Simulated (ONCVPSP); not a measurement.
# La: generating and testing an ONCV potential

Do these settings give a usable potential? It is generated, then checked for transferability, scattering, ghosts and hardness.

The numbers are computed with ONCVPSP 4.0.1 (PBE, fully relativistic, spin-unpolarised reference atom).

5 further runs of the same task are left out: 5 that didn't finish.

## 1. The atom and the settings

Typed settings, in words:

| Property | Result |
| --- | --- |
| element | lanthanum (La, Z = 57) |
| type | optimised norm-conserving Vanderbilt (ONCV) |
| frozen core | [Kr] 4d10 |
| valence charge | 11 |
| reference configuration | 5s2 5p6 5d1 6s1 (charge +1) |
| partial waves | 5s+6s: rc 2.55 bohr, ncon 3, nbas 7, qcut 4.8 1/bohr, 2 projectors; 5p: rc 1.90 bohr, ncon 4, nbas 7, qcut 4.7 1/bohr, 1 projector; 5d: rc 3.75 bohr, ncon 5, nbas 10, qcut 4.3 1/bohr, 2 projectors, debl 3.6 Ha; f scattering state at 0.03 Ha: rc 3.85 bohr, ncon 3, nbas 6, qcut 2.9 1/bohr, 2 projectors, debl 0.4 Ha |
| local potential | polynomial inside 1.80 bohr (lpopt 4, dvloc0 4 Ha) |
| core correction | Teter function, fcfact 3.75, rcfact 1 |

The outer shells as boxes (Hund's rule for the drawing; the calculation is spin-unpolarised):

```
[Kr] core
4d [↑↓][↑↓][↑↓][↑↓][↑↓]
5s [↑↓]
5p [↑↓][↑↓][↑↓]
5d [↑ ][  ][  ][  ][  ]
6s [↑ ]
```

The nodes and maxima of the atom's own shells, from an earlier all-electron run, set the scale for the radii.

All-electron outer shells of the reference configuration (PBE, scalar-relativistic, ld1.x):

```csv
shell,level (eV),outermost node (bohr),outermost maximum (bohr)
5s,-44.74,0.77,1.41
5p,-28.20,0.83,1.58
4f,-10.17,–,0.75
5d,-8.51,0.95,2.19
6s,-8.34,1.85,3.60
6p,-5.40,2.17,4.46
```

## 2. The generation run

La.dat reads:

```
# ATOM AND REFERENCE CONFIGURATION
# atsym  z   nc   nv     iexc    psfile
  La 57.00    9    4        4      upf
#
#   n    l    f
    1    0    2.00
    2    0    2.00
    2    1    6.00
    3    0    2.00
    3    1    6.00
    3    2   10.00
    4    0    2.00
    4    1    6.00
    4    2   10.00
    5    0    2.00
    5    1    6.00
    5    2    1.00
    6    0    1.00
#
# PSEUDOPOTENTIAL AND OPTIMIZATION
# lmax
    3
#
#   l,   rc,      ep,       ncon, nbas, qcut
    0    2.55    0.00    3    7    4.80
    1    1.90    0.00    4    7    4.70
    2    3.75    0.00    5   10    4.30
    3    3.85    0.03    3    6    2.90
#
# LOCAL POTENTIAL
# lloc, lpopt,  rc(5),   dvloc0
    4    4    1.80    4.00
#
# VANDERBILT-KLEINMAN-BYLANDER PROJECTORs
# l, nproj, debl
    0    2    2.20
    1    1    1.70
    2    2    3.60
    3    2    0.40
#
# MODEL CORE CHARGE
# icmod, fcfact, rcfact
    3    3.75    1.00
#
# LOG DERIVATIVE ANALYSIS
# epsh1, epsh2, depsh
   -3.00    5.00    0.02
#
# OUTPUT GRID
# rlmax, drl
    6.00    0.01
#
# TEST CONFIGURATIONS
# ncnf
    4
# nvcnf
#   n    l    f
    4
    5    0    2.00
    5    1    6.00
    5    2    1.00
    6    0    2.00
#
    4
    5    0    2.00
    5    1    6.00
    5    2    1.00
    6    0    0.00
#
    4
    5    0    2.00
    5    1    6.00
    5    2    0.00
    6    0    0.00
#
    5
    5    0    2.00
    5    1    6.00
    5    2    1.00
    6    0    0.00
    6    1    2.00
#
```

Run with:

```
oncvpspr.x < La.dat > La.out
```

Output in La.out (without the consistency checks and plot data):

```text
ONCVPSP  (Optimized Norm-Conservinng Vanderbilt PSeudopotential)
relativistic version 4.0.1

#   n    l    f        energy (Ha)
    1    0    2.00    -1.4231414D+03
    2    0    2.00    -2.2663769D+02
    2    1    6.00    -1.9856178D+02    -2.1374419D+02
    3    0    2.00    -4.8645187D+01
    3    1    6.00    -4.0252917D+01    -4.3212001D+01
    3    2   10.00    -3.0108470D+01    -3.0741480D+01
    4    0    2.00    -9.9956204D+00
    4    1    6.00    -7.3672698D+00    -7.9967123D+00
    4    2   10.00    -3.9822493D+00    -4.0915290D+00
    5    0    2.00    -1.6424542D+00
    5    1    6.00    -1.0077690D+00    -1.1002000D+00
    5    2    1.00    -3.0939339D-01    -3.1726196D-01
    6    0    1.00    -3.0654677D-01

Reference configufation results
  iterations    24
  all-electron total energy (Ha)   -8.49728792D+03

Begin loop to  construct optimized pseudo wave functions
and semi-local pseudopoentials for all angular momenta

Calculating optimized projector #   1

 for l=   0

    Fraction of norm inside rc  0.957943
    Optimizing pswf for qcut=   4.80 a_B^-1,  ecut=  11.50 Ha
    Residual kinetic energy error=  1.34D-06 Ha

    Energy error per electron        Cutoff
         Ha          eV             Ha
         0.01000     0.27211        4.98
         0.00100     0.02721        7.37
         0.00010     0.00272        8.93
         0.00001     0.00027       10.44

Calculating optimized projector #   2

 for l=   0

    Fraction of norm inside rc  0.096938
    Optimizing pswf for qcut=   4.80 a_B^-1,  ecut=  11.50 Ha
    Residual kinetic energy error=  1.99D-06 Ha

    Energy error per electron        Cutoff
         Ha          eV             Ha
         0.01000     0.27211        3.35
         0.00100     0.02721        7.08
         0.00010     0.00272        8.96
         0.00001     0.00027       10.68

Calculating optimized projector #   1

 for l=   1

    Fraction of norm inside rc  0.592902
    Optimizing pswf for qcut=   4.69 a_B^-1,  ecut=  11.00 Ha
    Residual kinetic energy error=  1.83D-03 Ha

    Energy error per electron        Cutoff
         Ha          eV             Ha
         0.01000     0.27211        7.94
         0.00100     0.02721       14.75
         0.00010     0.00272       37.06
         0.00001     0.00027       43.83

Calculating optimized projector #   1

 for l=   1

    Fraction of norm inside rc  0.644748
    Optimizing pswf for qcut=   4.69 a_B^-1,  ecut=  11.00 Ha
    Residual kinetic energy error=  2.03D-03 Ha

    Energy error per electron        Cutoff
         Ha          eV             Ha
         0.01000     0.27211        7.65
         0.00100     0.02721       16.80
         0.00010     0.00272       37.83
         0.00001     0.00027       44.68

   Wellstate for l =  2  n = 10 kap= -3
     eigenvalue =   3.2906
     asymptotic potential =   3.7906
     half-point radius =  6.4666

Calculating optimized projector #   1

 for l=   2

    Fraction of norm inside rc  0.823638
    Optimizing pswf for qcut=   4.30 a_B^-1,  ecut=   9.23 Ha
    Residual kinetic energy error=  1.08D-07 Ha

    Energy error per electron        Cutoff
         Ha          eV             Ha
         0.01000     0.27211        4.03
         0.00100     0.02721        5.49
         0.00010     0.00272        6.67
         0.00001     0.00027        7.69

Calculating optimized projector #   2

 for l=   2

    Fraction of norm inside rc  0.178024
    Optimizing pswf for qcut=   4.30 a_B^-1,  ecut=   9.23 Ha
    Residual kinetic energy error=  1.58D-04 Ha

    Energy error per electron        Cutoff
         Ha          eV             Ha
         0.01000     0.27211        6.35
         0.00100     0.02721        7.90
         0.00010     0.00272       10.04
         0.00001     0.00027       19.80

   Wellstate for l =  2  n = 10 kap=  2
     eigenvalue =   3.2827

Calculating optimized projector #   1

 for l=   2

    Fraction of norm inside rc  0.834854
    Optimizing pswf for qcut=   4.30 a_B^-1,  ecut=   9.23 Ha
    Residual kinetic energy error=  1.39D-07 Ha

    Energy error per electron        Cutoff
         Ha          eV             Ha
         0.01000     0.27211        4.13
         0.00100     0.02721        5.59
         0.00010     0.00272        6.75
         0.00001     0.00027        7.79

Calculating optimized projector #   2

 for l=   2

    Fraction of norm inside rc  0.179325
    Optimizing pswf for qcut=   4.30 a_B^-1,  ecut=   9.23 Ha
    Residual kinetic energy error=  1.74D-04 Ha

    Energy error per electron        Cutoff
         Ha          eV             Ha
         0.01000     0.27211        6.44
         0.00100     0.02721        7.99
         0.00010     0.00272       10.18
         0.00001     0.00027       20.88

WARNING wellstate: localized bound state found for n= 4 l= 3
WARNING this state with energy -0.36909706
WARNING will be used for the first projector

   Wellstate for l =  3  n =  5 kap= -4
     eigenvalue =   0.0309
     asymptotic potential =   0.5309
     half-point radius =  9.4160

Calculating optimized projector #   1

 for l=   3

    Fraction of norm inside rc  0.994143
    Optimizing pswf for qcut=   2.90 a_B^-1,  ecut=   4.21 Ha
    Residual kinetic energy error=  3.35D-02 Ha

    Energy error per electron        Cutoff
         Ha          eV             Ha
         0.01000     0.27211        8.10
[... 185 lines left out ...]

   3   2       -0.309394       -0.309375     39.20

   4   3       -0.369137       -0.367952     14.70

 Testing for highly-localized positive-energy ghosts
       l    <radius>/rc     E Basis Diag.   E Cutoff

Ghost test for J = L - 1/2

 Testing for bound ghosts
   n   l    E NL Schr. Eq   E Basis Diag.   E Cutoff

   1   0       -1.642450       -1.642429     29.32
   2   0       -0.306544       -0.297082     29.32

   2   1       -1.100201       -1.100063     42.64

   3   2       -0.317262       -0.317246     39.20

   4   3       -0.379323       -0.378128     14.70

 Testing for highly-localized positive-energy ghosts
       l    <radius>/rc     E Basis Diag.   E Cutoff

Test configuration 0

   n   l kap    f        eae           eps        diff
   1   0  -1  2.0000-1423.14135529
   2   0  -1  2.0000 -226.63769251
   2   1  -2  4.0000 -198.56177957
   2   1   1  2.0000 -213.74418638
   3   0  -1  2.0000  -48.64518669
   3   1  -2  4.0000  -40.25291690
   3   1   1  2.0000  -43.21200132
   3   2  -3  6.0000  -30.10847003
   3   2   2  4.0000  -30.74147955
   4   0  -1  2.0000   -9.99562036
   4   1  -2  4.0000   -7.36726976
   4   1   1  2.0000   -7.99671233
   4   2  -3  6.0000   -3.98224930
   4   2   2  4.0000   -4.09152901
   5   0  -1  2.0000   -1.64245417   -1.64244997    4.20E-06
   5   1  -2  4.0000   -1.00776903   -1.00777694   -7.91E-06
   5   1   1  2.0000   -1.10019997   -1.10020123   -1.26E-06
   5   2  -3  0.6000   -0.30939339   -0.30939397   -5.86E-07
   5   2   2  0.4000   -0.31726196   -0.31726205   -8.47E-08
   6   0  -1  1.0000   -0.30654677   -0.30654411    2.66E-06

    Total energies and differences
      AE_ref= -8.49728792E+03  AE_tst= -8.49728792E+03  dif=  0.00E+00
      PS_ref= -3.14780409E+01  PS_tst= -3.14780409E+01  dif= -4.26E-14
      PSP excitation error=  4.26E-14

Test configuration 1

   n   l kap    f        eae           eps        diff
   1   0  -1  2.0000-1422.92498424
   2   0  -1  2.0000 -226.42219362
   2   1  -2  4.0000 -198.34625544
   2   1   1  2.0000 -213.52863087
   3   0  -1  2.0000  -48.42970196
   3   1  -2  4.0000  -40.03743458
   3   1   1  2.0000  -42.99651086
   3   2  -3  6.0000  -29.89301721
   3   2   2  4.0000  -30.52602631
   4   0  -1  2.0000   -9.78042379
   4   1  -2  4.0000   -7.15215592
   4   1   1  2.0000   -7.78155772
   4   2  -3  6.0000   -3.76731291
   4   2   2  4.0000   -3.87657396
   5   0  -1  2.0000   -1.42871791   -1.42804167    6.76E-04
   5   1  -2  4.0000   -0.79478463   -0.79477523    9.40E-06
   5   1   1  2.0000   -0.88693013   -0.88682728    1.03E-04
   5   2  -3  0.6000   -0.11076073   -0.11091436   -1.54E-04
   5   2   2  0.4000   -0.11766174   -0.11780043   -1.39E-04
   6   0  -1  2.0000   -0.13521441   -0.13517611    3.83E-05

    Total energies and differences
      AE_ref= -8.49728792E+03  AE_tst= -8.49750716E+03  dif= -2.19E-01
      PS_ref= -3.14780409E+01  PS_tst= -3.16972577E+01  dif= -2.19E-01
      PSP excitation error= -2.79E-05

Test configuration 2

   n   l kap    f        eae           eps        diff
   1   0  -1  2.0000-1423.39614868
   2   0  -1  2.0000 -226.89129809
   2   1  -2  4.0000 -198.81541215
   2   1   1  2.0000 -213.99786089
   3   0  -1  2.0000  -48.89864799
   3   1  -2  4.0000  -40.50637105
   3   1   1  2.0000  -43.46547642
   3   2  -3  6.0000  -30.36191012
   3   2   2  4.0000  -30.99492323
   4   0  -1  2.0000  -10.24835457
   4   1  -2  4.0000   -7.61983713
   4   1   1  2.0000   -8.24936445
   4   2  -3  6.0000   -4.23449336
   4   2   2  4.0000   -4.34380922
   5   0  -1  2.0000   -1.89146715   -1.89260887   -1.14E-03
   5   1  -2  4.0000   -1.25418470   -1.25429726   -1.13E-04
   5   1   1  2.0000   -1.34747804   -1.34772130   -2.43E-04
   5   2  -3  0.6000   -0.53625063   -0.53602747    2.23E-04
   5   2   2  0.4000   -0.54518524   -0.54494187    2.43E-04
   6   0  -1  0.0000   -0.49668314   -0.49668314    0.00E+00

    Total energies and differences
      AE_ref= -8.49728792E+03  AE_tst= -8.49688785E+03  dif=  4.00E-01
      PS_ref= -3.14780409E+01  PS_tst= -3.10779006E+01  dif=  4.00E-01
      PSP excitation error= -7.02E-05

Test configuration 3

   n   l kap    f        eae           eps        diff
   1   0  -1  2.0000-1423.78750592
   2   0  -1  2.0000 -227.28675543
   2   1  -2  4.0000 -199.21069625
   2   1   1  2.0000 -214.39300064
   3   0  -1  2.0000  -49.29197666
   3   1  -2  4.0000  -40.89965769
   3   1   1  2.0000  -43.85888509
   3   2  -3  6.0000  -30.75575377
   3   2   2  4.0000  -31.38881554
   4   0  -1  2.0000  -10.63767839
   4   1  -2  4.0000   -8.00871887
   4   1   1  2.0000   -8.63850851
   4   2  -3  6.0000   -4.62286490
   4   2   2  4.0000   -4.73226983
   5   0  -1  2.0000   -2.26397208   -2.26311616    8.56E-04
   5   1  -2  4.0000   -1.61377934   -1.61281275    9.67E-04
   5   1   1  2.0000   -1.71098406   -1.70992164    1.06E-03
   5   2  -3  0.0000   -0.85333834   -0.85333834    0.00E+00
   5   2   2  0.0000   -0.86419686   -0.86419686    0.00E+00
   6   0  -1  0.0000   -0.74633424   -0.74633424    0.00E+00

    Total energies and differences
      AE_ref= -8.49728792E+03  AE_tst= -8.49619189E+03  dif=  1.10E+00
      PS_ref= -3.14780409E+01  PS_tst= -3.03825273E+01  dif=  1.10E+00
      PSP excitation error=  5.12E-04

Test configuration 4

   n   l kap    f        eae           eps        diff
   1   0  -1  2.0000-1423.00492628
   2   0  -1  2.0000 -226.50158687
   2   1  -2  4.0000 -198.42558443
   2   1   1  2.0000 -213.60795892
   3   0  -1  2.0000  -48.50938599
   3   1  -2  4.0000  -40.11710675
   3   1   1  2.0000  -43.07618228
   3   2  -3  6.0000  -29.97266076
   3   2   2  4.0000  -30.60566622
   4   0  -1  2.0000   -9.85995930
   4   1  -2  4.0000   -7.23158358
   4   1   1  2.0000   -7.86103412
   4   2  -3  6.0000   -3.84654242
   4   2   2  4.0000   -3.95582304
   5   0  -1  2.0000   -1.50707404   -1.50608028    9.94E-04
   5   1  -2  4.0000   -0.87142779   -0.87012276    1.31E-03
   5   1   1  2.0000   -0.96417706   -0.96291981    1.26E-03
   5   2  -3  0.6000   -0.17103138   -0.16990624    1.13E-03
   5   2   2  0.4000   -0.17879324   -0.17764655    1.15E-03
   6   0  -1  0.0000   -0.17598854   -0.49668314   -3.21E-01
   6   1  -2  1.3333   -0.08163385   -0.08170827   -7.44E-05
   6   1   1  0.6667   -0.08888205   -0.08900902   -1.27E-04

    Total energies and differences
      AE_ref= -8.49728792E+03  AE_tst= -8.49732966E+03  dif= -4.17E-02
      PS_ref= -3.14780409E+01  PS_tst= -3.15208696E+01  dif= -4.28E-02
      PSP excitation error=  1.09E-03
```

Wall time 10 s (1 thread, shared host).

The projector energies used in the f channel were -0.369, 0.031 Ha (j = l + 1/2); the program set a typed value aside.

Densities times 4π (e/bohr³); a dash where the program caps the true core:

```csv
r (bohr),pseudo valence,true core,model core
0.192,1.174,–,10.71
0.578,1.867,–,5.616
0.962,2.798,–,1.416
1.348,3.003,1.375,0.125
1.732,1.973,0.117,0.0007195
2.118,0.9036,0.01015,0.0001981
2.502,0.3805,0.0009242,2.381e-06
2.888,0.1702,8.549e-05,3.164e-06
3.272,0.08729,8.167e-06,1.1e-06
3.658,0.05036,7.725e-07,0
4.043,0.03117,1e-07,0
4.428,0.01977,0,0
4.812,0.01255,0,0
```

## 3. Transferability, from the output's test configurations

Excitation and ionisation energies from 5s2 5p6 5d1 6s1, with the error of the potential.

```tsv
valence configuration	charge	ΔE all-electron (eV)	error AE − PS (meV)
5s2 5p6 5d1 6s2	0	-5.966	-0.8
5s2 5p6 5d1 6s0	+2	10.886	-1.9
5s2 5p6 5d0 6s0	+3	29.824	+14
5s2 5p6 5d1 6s0 6p2	0	-1.136	+30
```

## 4. Logarithmic derivatives

Taken from the files of the generation run. The phase is arctan(r·R′/R) of the radial function R, unwrapped, with energies in Ha. A pole is an energy at which the radial function vanishes at the test radius. The pseudo phase is shifted by a multiple of π to meet the all-electron one at the reference energy. Levels narrower than the energy grid can be missing from the poles. The last column is the largest difference on the grid between −0.5 and +0.5 Ha.

| channel | radius (bohr) | reference (Ha) | poles AE | poles PS | window around the reference with phases within 0.05 rad (Ha) | largest difference near zero (rad) |
| --- | --- | --- | --- | --- | --- | --- |
| s | 2.58 | -0.31 | -1.48, 2.48 | -1.48, 2.27 | below 2.8 | 0.006 |
| p3/2 | 1.93 | -1.01 | 0.60 | 0.52 | below 1.7 | 0.008 |
| p1/2 | 1.93 | -1.10 | 0.33 | 0.27 | below 1.6 | 0.008 |
| d5/2 | 3.81 | -0.31 | -0.17, 1.41, 3.90 | -0.17, 1.42, 3.92 | below 0.3 | 0.073 |
| d3/2 | 3.81 | -0.32 | -0.18, 1.38, 3.87 | -0.18, 1.42, 3.89 | below 0.3 | 0.053 |
| f7/2 | 3.90 | -0.37 | -0.36, 0.72, 2.34, 4.73 | -0.36, 0.74, 4.41 | below 0.9 | 0.006 |
| f5/2 | 3.90 | -0.37 | -0.37, 0.71, 2.33, 4.72 | -0.37, 0.74, 4.41 | below 0.9 | 0.005 |

Phases (rad) along the scan:

```csv
E (Ha),d5/2 AE,d5/2 PS,s AE,s PS
-2.98,1.444,1.444,1.312,1.312
-2.54,1.430,1.430,1.242,1.241
-2.10,1.412,1.411,1.001,1.000
-1.66,1.383,1.383,-1.309,-1.309
-1.22,1.333,1.331,-1.712,-1.712
-0.78,1.195,1.192,-1.873,-1.873
-0.34,-1.033,-1.034,-2.128,-2.128
0.10,-1.885,-1.898,-2.963,-2.966
0.54,-4.062,-4.099,-4.107,-4.114
0.98,-4.592,-4.593,-4.443,-4.450
1.42,-4.716,-4.713,-4.572,-4.582
1.86,-4.822,-4.816,-4.644,-4.658
2.30,-5.215,-5.168,-4.695,-4.717
2.74,-7.558,-7.549,-4.737,-4.779
3.18,-7.760,-7.760,-4.780,-4.886
3.62,-7.825,-7.824,-4.832,-5.430
4.06,-7.869,-7.867,-4.916,-7.529
4.50,-7.918,-7.910,-5.112,-7.741
4.94,-8.021,-7.981,-6.059,-7.813
```

## 5. Plane-wave cutoff and ghosts

Read off the output, the cutoffs (Ha) at which the residual kinetic energy of the hardest occupied pseudo-wave falls to 1 and 0.1 mHa per electron: 17 Ha and 38 Ha.

The program's own ghost test: no bound ghost flagged; no localised positive-energy state flagged.

Cutoff (Ha) at which the first wave of each channel reaches a given error (Ha per electron):

```csv
error,s,p,d,f
1.0e-02,5.0,7.9,4.0,8.1
3.2e-03,6.4,10.0,4.8,11.3
1.0e-03,7.4,14.8,5.5,15.4
3.2e-04,8.2,31.5,6.2,21.7
1.0e-04,8.9,37.1,6.7,33.6
3.2e-05,9.6,40.7,7.2,49.8
1.0e-05,10.4,43.8,7.7,76.6
```

## 6. What came out

| quantity | value |
| --- | --- |
| cutoffs for 1 and 0.1 mHa per electron, occupied waves | 17 Ha and 38 Ha |
| bound ghosts | none found |
| GHOST(+) flags | none at low energy |
| largest test error (AE − PS) | +30 meV, for 5s2 5p6 5d1 6s0 6p2 |
| largest phase difference near zero energy, channels read | 0.073 rad |
| rms error of d²Exc/dn², without and with the model core | 5.90 and 4.49 mHa |
| projector energies reset by the program | f: -0.369, 0.031 Ha |

The worst unpolarised test, 5s2 5p6 5d1 6s0 6p2, is off by 30 meV on 1.1 eV; by total energies transferability rates as fair. It counts as soft on the atom at that tolerance, with 17 Ha needed at the looser tolerance. At the looser tolerance the 5p wave is the slowest; 5s needs 7 Ha. The program's ghost test flags no bound state. Near zero energy the largest phase difference among the channels read is 0.07 rad, in the d5/2 channel. These are tests on the free atom; a crystal test is still owed.
